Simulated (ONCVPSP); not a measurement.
# An ONCV potential for F, from input to tests

Aim: build the potential from the settings below, then test how well it stands in for the atom: other configurations, scattering, ghost states and the plane-wave cutoff that it needs.

The numbers are computed with ONCVPSP 4.0.1.1 (patched build) (PBE, scalar-relativistic, spin-unpolarised reference atom).

**1. Settings**

The settings as typed:

- element: fluorine (F, Z = 9)
- type: optimised norm-conserving Vanderbilt (ONCV)
- frozen core: [He]
- valence charge: 7
- reference configuration: 2s2 2p5
- partial waves: 2s: rc 0.80 bohr, ncon 3, nbas 6, qcut 9.2 1/bohr, 1 projector; 2p: rc 0.95 bohr, ncon 4, nbas 8, qcut 13.6 1/bohr, 2 projectors, debl 1 Ha; d scattering state at 0.2 Ha: rc 1.00 bohr, ncon 3, nbas 7, qcut 9.3 1/bohr, 3 projectors, debl 2.1 Ha
- local potential: polynomial inside 0.50 bohr (lpopt 5, dvloc0 2 Ha)
- core correction: Teter function, fcfact 5, rcfact 1.5

The nodes and maxima of the atom's own shells, from an earlier all-electron run, set the scale for the radii.

All-electron outer shells of the reference configuration (PBE, scalar-relativistic, ld1.x):

| shell | level (eV) | outermost node (bohr) | outermost maximum (bohr) |
| --- | --- | --- | --- |
| 1s | -663.37 | – | 0.11 |
| 2s | -29.90 | 0.24 | 0.76 |
| 2p | -11.11 | – | 0.71 |

**2. Generating the potential**

The input, F.dat:

```
# ATOM AND REFERENCE CONFIGURATION
# atsym  z   nc   nv     iexc    psfile
  F 9.00    1    2        4      upf
#
#   n    l    f
    1    0    2.00
    2    0    2.00
    2    1    5.00
#
# PSEUDOPOTENTIAL AND OPTIMIZATION
# lmax
    2
#
#   l,   rc,      ep,       ncon, nbas, qcut
    0    0.80    0.00    3    6    9.20
    1    0.95    0.00    4    8   13.60
    2    1.00    0.20    3    7    9.30
#
# LOCAL POTENTIAL
# lloc, lpopt,  rc(5),   dvloc0
    4    5    0.50    2.00
#
# VANDERBILT-KLEINMAN-BYLANDER PROJECTORs
# l, nproj, debl
    0    1    2.20
    1    2    1.00
    2    3    2.10
#
# MODEL CORE CHARGE
# icmod, fcfact, rcfact
    3    5.00    1.50
#
# LOG DERIVATIVE ANALYSIS
# epsh1, epsh2, depsh
   -3.00    5.00    0.02
#
# OUTPUT GRID
# rlmax, drl
    6.00    0.01
#
# TEST CONFIGURATIONS
# ncnf
    4
# nvcnf
#   n    l    f
    2
    2    0    2.00
    2    1    4.00
#
    2
    2    0    2.00
    2    1    3.00
#
    2
    2    0    2.00
    2    1    2.00
#
    2
    2    0    2.00
    2    1    1.00
#
```

Run with:

```sh
oncvpsp.x < F.dat > F.out
```

Output in F.out (without the consistency checks and plot data):

```text
ONCVPSP  (Optimized Norm-Conservinng Vanderbilt PSeudopotential)
scalar-relativistic version 4.0.1.1, modified

#   n    l    f        energy (Ha)
    1    0    2.00    -2.4378532E+01
    2    0    2.00    -1.0987895E+00
    2    1    5.00    -4.0834358E-01

Reference configufation results
  iterations    20
  all-electron total energy (Ha)   -9.97443626D+01

Begin loop to  construct optimized pseudo wave functions
and semi-local pseudopoentials for all angular momenta

Calculating optimized projector #   1

 for l=   0

    Fraction of norm inside rc  0.378830
    Optimizing pswf for qcut=   9.22 a_B^-1,  ecut=  42.55 Ha
    Residual kinetic energy error=  9.36D-04 Ha

    Energy error per electron        Cutoff
         Ha          eV             Ha
         0.01000     0.27211       28.91
         0.00100     0.02721       42.16
         0.00010     0.00272      136.13

   Wellstate for l =  1  n =  3
     eigenvalue =   0.5917
     asymptotic potential =   1.0917
     half-point radius =  3.7442

Calculating optimized projector #   1

 for l=   1

    Fraction of norm inside rc  0.491711
    Optimizing pswf for qcut=  13.62 a_B^-1,  ecut=  92.76 Ha
    Residual kinetic energy error=  3.70D-06 Ha

    Energy error per electron        Cutoff
         Ha          eV             Ha
         0.01000     0.27211       49.93
         0.00100     0.02721       65.67
         0.00010     0.00272       77.97
         0.00001     0.00027       87.78

Calculating optimized projector #   2

 for l=   1

    Fraction of norm inside rc  0.092027
    Optimizing pswf for qcut=  13.62 a_B^-1,  ecut=  92.76 Ha
    Residual kinetic energy error=  1.42D-06 Ha

    Energy error per electron        Cutoff
         Ha          eV             Ha
         0.01000     0.27211       40.73
         0.00100     0.02721       58.86
         0.00010     0.00272       73.58
         0.00001     0.00027       84.40

   Wellstate for l =  2  n =  3
     eigenvalue =   0.2000
     asymptotic potential =   0.7000
     half-point radius = 11.5073

   Wellstate for l =  2  n =  4
     eigenvalue =   2.3000
     asymptotic potential =   2.8000
     half-point radius =  3.1570

   Wellstate for l =  2  n =  5
     eigenvalue =   4.4000
     asymptotic potential =   4.9000
     half-point radius =  2.9876

Calculating optimized projector #   1

 for l=   2

    Fraction of norm inside rc  0.000179
    Optimizing pswf for qcut=   9.31 a_B^-1,  ecut=  43.38 Ha
    Residual kinetic energy error=  4.88D-08 Ha

    Energy error per electron        Cutoff
         Ha          eV             Ha
         0.01000     0.27211        0.48
         0.00100     0.02721        1.45
         0.00010     0.00272        6.41
         0.00001     0.00027       16.97

Calculating optimized projector #   2

 for l=   2

    Fraction of norm inside rc  0.048721
    Optimizing pswf for qcut=   9.31 a_B^-1,  ecut=  43.38 Ha
    Residual kinetic energy error=  3.43D-05 Ha

    Energy error per electron        Cutoff
         Ha          eV             Ha
         0.01000     0.27211       14.36
         0.00100     0.02721       27.05
         0.00010     0.00272       38.61
         0.00001     0.00027       50.00

Calculating optimized projector #   3

 for l=   2

    Fraction of norm inside rc  0.075619
    Optimizing pswf for qcut=   9.31 a_B^-1,  ecut=  43.38 Ha
    Residual kinetic energy error=  1.62D-04 Ha

    Energy error per electron        Cutoff
         Ha          eV             Ha
         0.01000     0.27211       21.38
         0.00100     0.02721       34.25
         0.00010     0.00272       45.57
         0.00001     0.00027       77.00

Construct Vanderbilt / Kleinmman-Bylander projectors

B matrix Hermiticity error, ll=   1
   1   2    5.3396E-05

  Orthonormal projector coefficients -5.1432E+00 -1.5467E+00

B matrix Hermiticity error, ll=   2
   1   2    1.1075E-06
   1   3   -3.5839E-06
   2   3    3.7334E-05

  Orthonormal projector coefficients  3.3563E+01 -5.5602E+00 -2.4304E+00

Model core correction analysis
  based on d2Exc/dn_idn_j

d2excae - all-electron derivatives

   -5.476619D-02   -4.676711D-02
   -4.676877D-02   -4.516663D-02

d2excps - pseudofunction derivatives with no core correction

   -5.332307D-02   -4.853966D-02
   -4.854055D-02   -4.720274D-02

rms 2nd derivative error    1.768435E-03

rmatch, rhocmatch    0.3180   21.8204

Teter function model core charge with specified parameters

d2excps - pseudofunction derivatives with core correction

   -5.327680D-02   -4.798048D-02
   -4.798171D-02   -4.609610D-02

rms 2nd derivative error    1.227362E-03

Pseudoatom total energy  -24.159652

Diagnostic tests using Vanderbilt-Kleinman-Bylander pseudopotentials
  1 or more projectors used as specified by nproj input data

   l    rcore       rmatch      e in        delta e   norm test  slope test

   0   0.8037126   0.8281151  -1.0987895   0.0000505   1.0000119   1.0004888

   1   0.9502639   0.9791160  -0.4083436  -0.0000131   1.0000517   1.0000706
   1   0.9502639   0.9791160   0.5916564  -0.0000080   1.0001426   1.0001426

   2   1.0028271   1.0332751   0.2000000  -0.0001005   1.0000612   1.0000612
   2   1.0028271   1.0332751   2.3000000  -0.0000488   1.0001057   1.0001057
   2   1.0028271   1.0332751   4.4000000   0.0000102   1.0001806   1.0001806

 Testing for bound ghosts
   n   l    E NL Schr. Eq   E Basis Diag.   E Cutoff

   1   0       -1.098739       -1.050378    117.22

   2   1       -0.408357       -0.371460    333.93

 Testing for highly-localized positive-energy ghosts
       l    <radius>/rc     E Basis Diag.   E Cutoff

Test configuration 0

   n   l     f        eae           eps        diff
   1   0  2.0000  -24.37853201
   2   0  2.0000   -1.09878951   -1.09873902    5.05D-05
   2   1  5.0000   -0.40834358   -0.40835668   -1.31D-05

    Total energies and differences
      AE_ref= -9.97443626D+01  AE_tst= -9.97443626D+01  dif=  0.00D+00
      PS_ref= -2.41596516D+01  PS_tst= -2.41596516D+01  dif=  8.53D-14
      PSP excitation error= -8.53D-14

Test configuration 1

   n   l     f        eae           eps        diff
   1   0  2.0000  -25.14104769
   2   0  2.0000   -1.74146106   -1.74151540   -5.43D-05
   2   1  4.0000   -1.04032161   -1.03970339    6.18D-04

    Total energies and differences
      AE_ref= -9.97443626D+01  AE_tst= -9.90317940D+01  dif=  7.13D-01
      PS_ref= -2.41596516D+01  PS_tst= -2.34472472D+01  dif=  7.12D-01
      PSP excitation error=  1.64D-04

Test configuration 2

   n   l     f        eae           eps        diff
   1   0  2.0000  -26.10145694
   2   0  2.0000   -2.49865894   -2.49820885    4.50D-04
   2   1  3.0000   -1.80083139   -1.79777105    3.06D-03

    Total energies and differences
      AE_ref= -9.97443626D+01  AE_tst= -9.76211871D+01  dif=  2.12D+00
      PS_ref= -2.41596516D+01  PS_tst= -2.20381957D+01  dif=  2.12D+00
      PSP excitation error=  1.72D-03

Test configuration 3

   n   l     f        eae           eps        diff
   1   0  2.0000  -27.24451375
   2   0  2.0000   -3.35182559   -3.34940049    2.43D-03
   2   1  2.0000   -2.67390524   -2.66466761    9.24D-03

    Total energies and differences
      AE_ref= -9.97443626D+01  AE_tst= -9.53928083D+01  dif=  4.35D+00
      PS_ref= -2.41596516D+01  PS_tst= -1.98154622D+01  dif=  4.34D+00
      PSP excitation error=  7.36D-03

Test configuration 4

   n   l     f        eae           eps        diff
   1   0  2.0000  -28.56075320
   2   0  2.0000   -4.28883443   -4.28155872    7.28D-03
   2   1  1.0000   -3.64869436   -3.62641630    2.23D-02

    Total energies and differences
      AE_ref= -9.97443626D+01  AE_tst= -9.22396581D+01  dif=  7.50D+00
      PS_ref= -2.41596516D+01  PS_tst= -1.66772148D+01  dif=  7.48D+00
      PSP excitation error=  2.23D-02
```

Wall time 5.7 s (1 thread of AMD EPYC 7R43, shared host).

Partial waves on a coarse radial grid (AE all-electron, PS pseudo):

```csv
r (bohr),2p AE,2p PS,2s AE,2s PS
0.050,0.0429,0.0212,-0.3820,0.0638
0.100,0.1388,0.0822,-0.4481,0.1304
0.150,0.2551,0.1756,-0.3501,0.2018
0.200,0.3737,0.2910,-0.1750,0.2792
0.250,0.4849,0.4162,0.0269,0.3622
0.300,0.5836,0.5393,0.2271,0.4496
0.350,0.6681,0.6507,0.4107,0.5394
0.400,0.7380,0.7435,0.5701,0.6293
0.450,0.7943,0.8151,0.7036,0.7165
0.500,0.8374,0.8652,0.8103,0.7982
0.550,0.8688,0.8965,0.8924,0.8715
0.600,0.8898,0.9129,0.9524,0.9333
0.650,0.9017,0.9180,0.9924,0.9803
0.700,0.9059,0.9157,1.0158,1.0108
0.750,0.9038,0.9085,1.0252,1.0243
0.800,0.8964,0.8980,1.0231,1.0230
0.850,0.8847,0.8850,1.0115,1.0115
0.900,0.8695,0.8695,0.9924,0.9924
0.950,0.8517,0.8516,0.9676,0.9676
1.000,0.8317,0.8317,0.9383,0.9383
1.050,0.8102,0.8101,0.9058,0.9058
1.100,0.7875,0.7874,0.8711,0.8711
1.150,0.7640,0.7640,0.8349,0.8349
1.200,0.7400,0.7400,0.7978,0.7978
1.250,0.7158,0.7158,0.7605,0.7605
1.300,0.6916,0.6915,0.7233,0.7233
```

Densities times 4π (e/bohr³); a dash where the program caps the true core:

```csv
r (bohr),pseudo valence,true core,model core
0.050,4.153,–,105.4
0.150,10.47,–,79.56
0.250,18.05,68.42,44.65
0.350,22.03,12.81,17.91
0.450,21.48,2.472,4.747
0.550,18.31,0.4912,0.6967
0.650,14.52,0.09882,0.02906
0.750,11.07,0.02023,0.001246
0.850,8.253,0.004181,0.001289
0.950,6.093,0.0008746,1.248e-06
1.050,4.466,0.0001861,0.0001031
1.150,3.261,3.97e-05,1.173e-05
1.250,2.38,8.579e-06,7.886e-06
```

**3. The configuration tests of the same run**

The tests as a table, with energies relative to 2s2 2p5.

| valence configuration | charge | ΔE all-electron (eV) | error AE − PS (meV) |
| --- | --- | --- | --- |
| 2s2 2p4 | +1 | 19.390 | +4.5 |
| 2s2 2p3 | +2 | 57.775 | +47 |
| 2s2 2p2 | +3 | 118.412 | +200 |
| 2s2 2p1 | +4 | 204.214 | +607 |

**4. Logarithmic derivatives**

Taken from the files of the generation run. The phase is arctan(r·R′/R) of the radial function R, unwrapped, with energies in Ha. A pole is an energy at which the radial function vanishes at the test radius. The pseudo phase is shifted by a multiple of π to meet the all-electron one at the reference energy. Levels narrower than the energy grid can be missing from the poles. The last column is the largest difference on the grid between −0.5 and +0.5 Ha.

| channel | radius (bohr) | reference (Ha) | poles AE | poles PS | window around the reference with phases within 0.05 rad (Ha) | largest difference near zero (rad) |
| --- | --- | --- | --- | --- | --- | --- |
| s | 0.81 | -1.10 | none | none | the whole range | 0.002 |
| p | 0.96 | -0.41 | 2.54 | 2.54 | the whole range | 0.000 |
| d | 1.01 | 0.20 | none | none | the whole range | 0.000 |

Phases (rad) along the scan:

```csv
E (Ha),s AE,s PS,p AE,p PS
-2.98,-0.185,-0.192,0.586,0.586
-2.54,-0.369,-0.373,0.394,0.394
-2.10,-0.541,-0.543,0.137,0.137
-1.66,-0.694,-0.694,-0.178,-0.178
-1.22,-0.825,-0.825,-0.502,-0.502
-0.78,-0.935,-0.935,-0.781,-0.781
-0.34,-1.027,-1.028,-0.994,-0.994
0.10,-1.105,-1.106,-1.151,-1.151
0.54,-1.170,-1.172,-1.269,-1.269
0.98,-1.225,-1.229,-1.359,-1.359
1.42,-1.273,-1.278,-1.432,-1.432
1.86,-1.315,-1.322,-1.493,-1.493
2.30,-1.351,-1.360,-1.545,-1.545
2.74,-1.384,-1.394,-1.592,-1.592
3.18,-1.413,-1.425,-1.636,-1.636
3.62,-1.439,-1.454,-1.679,-1.679
4.06,-1.463,-1.481,-1.721,-1.721
4.50,-1.485,-1.506,-1.766,-1.766
4.94,-1.505,-1.530,-1.814,-1.813
```

**5. Plane-wave cutoff and ghosts**

Read off the output, the cutoffs (Ha) at which the residual kinetic energy of the hardest occupied pseudo-wave falls to 1 and 0.1 mHa per electron: 66 Ha and 136 Ha.

The program's own ghost test: no bound ghost flagged; no localised positive-energy state flagged.

Cutoff (Ha) at which the first wave of each channel reaches a given error (Ha per electron):

```csv
error,s,p,d
1.0e-02,28.9,49.9,0.5
3.2e-03,35.6,58.3,0.8
1.0e-03,42.2,65.7,1.5
3.2e-04,79.5,72.6,3.3
1.0e-04,136.1,78.0,6.4
3.2e-05,192.2,82.9,11.1
```

**6. Summary of results**

| quantity | value |
| --- | --- |
| cutoffs for 1 and 0.1 mHa per electron, occupied waves | 66 Ha and 136 Ha |
| bound ghosts | none found |
| GHOST(+) flags | none at low energy |
| largest test error (AE − PS) | +607 meV, for 2s2 2p1 |
| largest phase difference near zero energy, channels read | 0.002 rad |
| rms error of d²Exc/dn², without and with the model core | 1.77 and 1.23 mHa |

The worst unpolarised test, 2s2 2p1, is off by 607 meV on 204.2 eV; by total energies transferability rates as fair for so large an energy. That test lies far up in energy; among those under 40 eV, nearer to bonding, the largest error is 4.5 meV. It counts as very hard, with 66 Ha needed at the looser tolerance. At the looser tolerance the 2p wave is the slowest; 2s needs 42 Ha. It is free of bound ghosts as far as tested. Near zero energy the phases of the channels with partial waves agree within 0.002 rad.
